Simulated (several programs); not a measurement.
# What each method gives for AlGaN₂ (ordering on rocksalt)

AlGaN₂ as one 8-atom ordering (I4_1/amd) on the rocksalt lattice, relaxed with r2SCAN in the unnamed code, was computed with several methods. Space group I4_1/amd (No. 141), tetragonal; a = 4.129 Å, c = 8.281 Å in the conventional setting, 8.82 Å³ an atom. Al has 6 N at 2.02–2.07 Å; N has 3 Al at 2.02–2.07 Å and 3 Ga at 2.07–2.12 Å; Ga has 6 N at 2.07–2.12 Å. The calculation is spin-unpolarised, and the structure need not be a phase that has been made.

```cif
data_structure
_symmetry_space_group_name_H-M 'I4_1/amd:1'
_symmetry_Int_Tables_number 141
_cell_length_a 4.1289
_cell_length_b 4.1289
_cell_length_c 8.2814
_cell_angle_alpha 90.000
_cell_angle_beta 90.000
_cell_angle_gamma 90.000
_cell_volume 141.18
loop_
_atom_site_label
_atom_site_type_symbol
_atom_site_symmetry_multiplicity
_atom_site_Wyckoff_symbol
_atom_site_fract_x
_atom_site_fract_y
_atom_site_fract_z
_atom_site_occupancy
Al1 Al 4 a 0.00000 0.50000 0.25000 1
N1 N 8 e 0.00000 0.50000 0.00598 1
Ga1 Ga 4 b 0.50000 0.00000 0.25000 1
```

Gaps and times are for a single point on this cell; volume and bulk modulus come from each method's own relaxation or energy curve at fixed shape, which is too stiff where a cell has free coordinates or axes. Times are rough, from shared hosts (Arm Neoverse N1; NVIDIA H100 80GB HBM3), and each method has its own mesh and cell size. A dagger marks a closed or tiny gap in a crystal that DFT finds insulating: a failure of the method or a wrong SCF state. A double dagger marks a value from a curve with shape and coordinates held. PM7 (MOPAC): levels, charges or heat of formation failed a check of plausibility, so no values are given. A star marks a curve whose lowest point is an end point. PM6 (MOPAC), PM7 (MOPAC), GFN1-xTB (tblite), GFN2-xTB (tblite) treat a cluster of cells at its zone centre, which samples few k points: where these miss a band edge, the gap comes out too large for that reason alone. Gaps from k meshes are read at a limited set of points (mesh, symmetry points, PBE's band edges), so each method's own least gap may be somewhat smaller. xTB and the PM methods were fitted mostly to molecules, and can miss a solid's gap by electronvolts. Minimal bases can be far off for gaps. Times of the plane-wave rungs are withheld (a dash), since they come from other jobs, hosts and meshes; the meshes of hybrids and Hartree-Fock don't converge their gaps to the digits shown. GLLB-SC's gap includes the derivative discontinuity. d marks a direct gap, i an indirect one (no mark: not told apart), a dash a value that wasn't computed or didn't pass its checks.

```
                          method              kind  gap (eV)  own volume (Å³/atom)  bulk modulus (GPa)  atoms computed  processor time
light PBE (260 eV, its own mesh)  light plane-wave    2.08 i                     –                   –               8           3.2 s
                         PBE+SOC         semilocal    2.13 i                     –                   –               8               –
                     PM6 (MOPAC)    semi-empirical      4.43                     –                   –         cluster               –
                     PM7 (MOPAC)    semi-empirical         –                     –                   –         cluster               –
               GFN1-xTB (tblite)     tight binding     0.00†                     –                   –         cluster               –
               GFN2-xTB (tblite)     tight binding      2.35                 8.27‡                239‡         cluster               –
                             PBE         semilocal    2.13 i                  9.09                231‡               8               –
                          r2SCAN         semilocal    2.73 i                  8.82                261‡               8               –
                  PBE/SZV (CP2K)       small basis    1.18 i                9.67*‡                   –               8               –
                           HSE06            hybrid    3.47 i                     –                   –               8               –
                            PBE0            hybrid    4.18 i                     –                   –               8               –
                  GLLB-SC (GPAW)   model potential      3.75                     –                   –               8               –
                 PBE/DZVP (CP2K)       small basis    2.03 i                 9.15‡                226‡               8               –
```

Against HSE06 (3.47 eV) and with closed or daggered gaps left aside, the nearest gap at the points sampled is that of GLLB-SC (GPAW) (+0.28 eV) and the farthest that of PBE/SZV (CP2K) (-2.29 eV). HSE06 is only a yardstick of convenience, and nearness to it can be luck.

Volumes against r2SCAN's: PBE +3.0 %.

Only the rows marked +SOC include spin-orbit coupling.
